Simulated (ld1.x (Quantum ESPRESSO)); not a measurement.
# Mn: generating and testing an RRKJ potential

Aim: build the potential from the settings below, then test how well it stands in for the atom: other configurations, scattering, ghost states and the plane-wave cutoff that it needs.

The numbers are computed with ld1.x (Quantum ESPRESSO) 7.5 (LDA (PW92), scalar-relativistic, spin-unpolarised reference atom).

### Step 1. The design

Typed settings, in words:

* element: manganese (Mn, Z = 25)
* type: norm-conserving RRKJ (Kleinman–Bylander form)
* frozen core: [Ne]
* valence charge: 15
* reference configuration: 3s2 3p6 3d5 4s2 4p0
* partial waves: 3s (bound): rc 1.20 bohr; 3p (bound): rc 1.05 bohr; 3d (bound): rc 2.00 bohr
* occupied shells without a wave: 4s
* local potential: all-electron potential smoothed inside 1.90 bohr (lloc = -1)
* core correction: Bessel-smoothed model core, default radius (core density twice the valence density)

The outer shells as boxes (Hund's rule for the drawing; the calculation is spin-unpolarised):

```
[Ne] core
3s [↑↓]
3p [↑↓][↑↓][↑↓]
3d [↑ ][↑ ][↑ ][↑ ][↑ ]
4s [↑↓]
4p [  ][  ][  ]
```

### Step 2. Generating the potential

Contents of Mn.in:

```
 &input
   title='Mn', zed=25., rel=1, dft='PW', iswitch=3,
   config='[Ar] 3d5 4s2 4p0',
   nld=3, rlderiv=2.20, eminld=-8.0, emaxld=5.0, deld=0.04
 /
 &inputp
   pseudotype=2, tm=.false., rho0=0.01, lloc=-1, rcloc=1.90,
   nlcc=.true., new_core_ps=.true.,
   file_pseudopw='Mn.UPF', file_wfcaegen='ae.wfc', file_wfcncgen='nc.wfc', file_beta='beta', file_chi='chi'
 /
3
3S  1  0   2.00   0.00  1.20  1.20  0.0
3P  2  1   6.00   0.00  1.05  1.05  0.0
3D  3  2   5.00   0.00  2.00  2.00  0.0
 &test
   configts(1)='3s2 3p6 3d5 4s2 4p0'
 /
```

Started as:

```bash
$ ld1.x < Mn.in > Mn.out
```

The output, Mn.out (without the banner and most projector matrices):

```text
     Program LD1 v.7.5
     --------------------------- All-electron run ----------------------------

     Mn
     scalar relativistic calculation

     atomic number is 25.00
     dft =PW   lsd =0 sic =0 latt =0  beta=0.20 tr2=1.0E-14
     Exchange-correlation= PW
                           (   1   4   0   0   0   0   0)
     mesh =1187 r(mesh) = 100.09544 a.u. xmin = -7.00 dx = 0.01250
     1 Ry =  13.60569312 eV, c = 137.03599908

     n l     nl                  e(Ry)          e(Ha)          e(eV)
     1 0     1S 1( 2.00)      -471.4646      -235.7323     -6414.6023
     2 0     2S 1( 2.00)       -54.5507       -27.2753      -742.1997
     2 1     2P 1( 6.00)       -46.2867       -23.1433      -629.7626
     3 0     3S 1( 2.00)        -6.2773        -3.1387       -85.4073
     3 1     3P 1( 6.00)        -4.0049        -2.0025       -54.4897
     3 2     3D 1( 5.00)        -0.5152        -0.2576        -7.0091
     4 0     4S 1( 2.00)        -0.3883        -0.1941        -5.2828
     4 1     4P 1( 0.00)        -0.1081        -0.0540        -1.4703

     final scf error:  1.7E-15 reached in  31 iterations

     Etot =   -2312.282994 Ry,   -1156.141497 Ha,  -31460.212834 eV

     Ekin =    2336.655913 Ry,    1168.327956 Ha,   31791.823283 eV
     Encl =   -5524.265963 Ry,   -2762.132982 Ha,  -75161.467427 eV
     Eh   =     974.776183 Ry,     487.388092 Ha,   13262.505612 eV
     Exc  =     -99.449127 Ry,     -49.724563 Ha,   -1353.074302 eV

     normalization and overlap integrals

     s(1S/1S) =  1.000000  <r> =   0.0610  <r2> =    0.0050  r(max) =   0.0400
     s(2S/2S) =  1.000000  <r> =   0.2801  <r2> =    0.0927  r(max) =   0.2331
     s(2P/2P) =  1.000000  <r> =   0.2474  <r2> =    0.0753  r(max) =   0.1885
     s(3S/3S) =  1.000000  <r> =   0.8532  <r2> =    0.8413  r(max) =   0.7361
     s(3P/3P) =  1.000000  <r> =   0.9054  <r2> =    0.9685  r(max) =   0.7547
     s(3D/3D) =  1.000000  <r> =   1.2224  <r2> =    2.0235  r(max) =   0.7547
     s(4S/4S) =  1.000000  <r> =   3.0688  <r2> =   10.9442  r(max) =   2.4747
     s(4P/4P) =  1.000000  <r> =   4.4068  <r2> =   23.2062  r(max) =   3.3825

     ------------------------ End of All-electron run ------------------------

     --------------------- Generating NC pseudopotential ---------------------

      Generating local potential from pseudized AE potential:
      Matching radius rcloc =   1.9000

      Local pseudo, rcloc= 1.880 Estimated cut-off energy=     6.96 Ry

      Computing core charge for nlcc:

       r > 0.42 : true rho core
      Core charge pseudized with two Bessel functions
      Integrated core pseudo-charge :   8.87

      Wfc   3S  rcut= 1.199  Estimated cut-off energy=       36.13 Ry
      Using 4 Bessel functions for this wfc, rho(0) = 0.010
      This function has    0 nodes for 0 < r <    1.199

      Wfc   3P  rcut= 1.058  Estimated cut-off energy=      159.44 Ry
      This function has    0 nodes for 0 < r <    1.058

      Wfc   3D  rcut= 1.976  Estimated cut-off energy=       60.32 Ry
      This function has    0 nodes for 0 < r <    1.976

     ------------------- End of pseudopotential generation -------------------

     [... the all-electron block is printed once more ...]


     Computing logarithmic derivative in   2.19766
     Computing logarithmic derivative in   2.19766
     Computing the partial wave expansion
     R is outside the sphere for l=    0 j= 0.00
     R is outside the sphere for l=    1 j= 0.00
     R is outside the sphere for l=    2 j= 0.00

     ---------------------- Testing the pseudopotential ----------------------

     Mn
     scalar relativistic calculation

     atomic number is 25.00   valence charge is 15.00
     dft =PW   lsd =0 sic =0 latt =0  beta=0.20 tr2=1.0E-14
     mesh =1187 r(mesh) = 100.09544 xmin = -7.00 dx = 0.01250

     n l     nl             e AE (Ry)        e PS (Ry)    De AE-PS (Ry)
     1 0     3S   1( 2.00)       -6.27732       -6.27732       -0.00000
     2 1     3P   1( 6.00)       -4.00492       -4.00492       -0.00000
     3 2     3D   1( 5.00)       -0.51516       -0.51516        0.00000
     2 0     4S   1( 2.00)       -0.38828       -0.38170       -0.00658  !
     3 1     4P   1( 0.00)       -0.10807       -0.10155       -0.00652  !

     eps = 3.7E-15  iter = 15

     Etot =   -2312.282994 Ry,   -1156.141497 Ha,  -31460.212834 eV
     Etotps =  -232.576857 Ry,    -116.288428 Ha,   -3164.369344 eV

     Ekin =      87.647497 Ry,      43.823748 Ha,    1192.504947 eV
     Encl =    -374.418098 Ry,    -187.209049 Ha,   -5094.217746 eV
     Ehrt =     166.569349 Ry,      83.284675 Ha,    2266.291452 eV
     Ecxc =     -55.475618 Ry,     -27.737809 Ha,    -754.784231 eV
     (Ecc =     -31.888363 Ry,     -15.944182 Ha,    -433.863286 eV)
     Epseu=     -56.899987 Ry,     -28.449994 Ha,    -774.163765 eV

     ---------------------- End of pseudopotential test ----------------------
```

Wall time 4.5 s (1 thread of Neoverse-V2, shared host). (Generation and the later configuration tests together.)

Partial waves on a coarse radial grid (AE all-electron, PS pseudo):

| r (bohr) | 3p AE | 3p PS |
| --- | --- | --- |
| 0.100 | -0.5078 | 0.0475 |
| 0.200 | -0.5066 | 0.1835 |
| 0.300 | -0.0655 | 0.3880 |
| 0.400 | 0.4280 | 0.6266 |
| 0.500 | 0.8032 | 0.8550 |
| 0.600 | 1.0266 | 1.0293 |
| 0.700 | 1.1209 | 1.1215 |
| 0.800 | 1.1231 | 1.1284 |
| 0.900 | 1.0675 | 1.0710 |
| 1.000 | 0.9799 | 0.9802 |
| 1.100 | 0.8779 | 0.8779 |
| 1.200 | 0.7729 | 0.7729 |
| 1.300 | 0.6717 | 0.6717 |
| 1.400 | 0.5781 | 0.5781 |
| 1.500 | 0.4936 | 0.4936 |
| 1.600 | 0.4191 | 0.4191 |
| 1.700 | 0.3540 | 0.3540 |
| 1.800 | 0.2980 | 0.2980 |
| 1.900 | 0.2499 | 0.2499 |
| 2.000 | 0.2091 | 0.2091 |
| 2.100 | 0.1746 | 0.1746 |
| 2.200 | 0.1455 | 0.1455 |
| 2.300 | 0.1210 | 0.1210 |
| 2.400 | 0.1006 | 0.1006 |
| 2.500 | 0.0835 | 0.0835 |
| 2.600 | 0.0692 | 0.0692 |

(Part 1 of 2 ends here.)
